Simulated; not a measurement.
## ZrB under changes of volume

One of the cells (12.568 Å³/atom); the others are scaled copies at fixed shape and fractional positions:

```
Zr B
1.0
     0.00000    2.32500    2.32500
     2.32500    0.00000    2.32500
     2.32500    2.32500    0.00000
Zr B
1 1
Cartesian
  0.0000 0.0000 0.0000
  2.3250 2.3250 2.3250
```

```yaml
Program: an electronic-structure code
Functional: PBEsol
Potentials_or_basis: built-in PAW
Cutoff: "420 eV (not typed: the program's choice for these potentials)"
k_mesh: 10 × 10 × 10
Occupations: fermi-dirac, width 0.05 eV
Spin: no spin polarisation
```

```tsv
volume (Å³/atom)	energy over the lowest point (meV/atom)	pressure (GPa)
11.814	280.80	47.9
12.065	211.03	41.2
12.317	151.51	34.9
12.568	?	?
12.819	59.93	23.9
13.071	26.35	19.1
13.322	0.00	14.7
```

Question: What does the run at 12.568 Å³/atom give?

Answer: Energy over the lowest point 101.41 meV/atom; pressure 29.2 GPa.

Worked out: A Birch-Murnaghan fit of order 3 (a polynomial in V^(-2/3)) to the other rows has no minimum within the range. It gives 101.42 meV/atom at 12.568 Å³/atom, against the run's 101.41, and -dE/dV = 29.1 GPa, against 29.2.

Energies are extrapolated to zero smearing.

Caveats: the PAW data sets come from PBE, with cores solved anew for the run's functional, which leaves a small shift of forces and pressure.

Timing: 7 timed runs behind this (PBEsol single point; inputs of 2 atoms) took 1.2 to 1.7 s of wall time each (median 1.3 s), on one thread of Intel Xeon at 2.3 GHz. Launch command: `dft run input.yaml --threads 1 --pin off --max-ram 3584MiB --backend cpu --events-out ev --progress --plain --runs-dir out`. The hosts were shared, and the program was a development build.
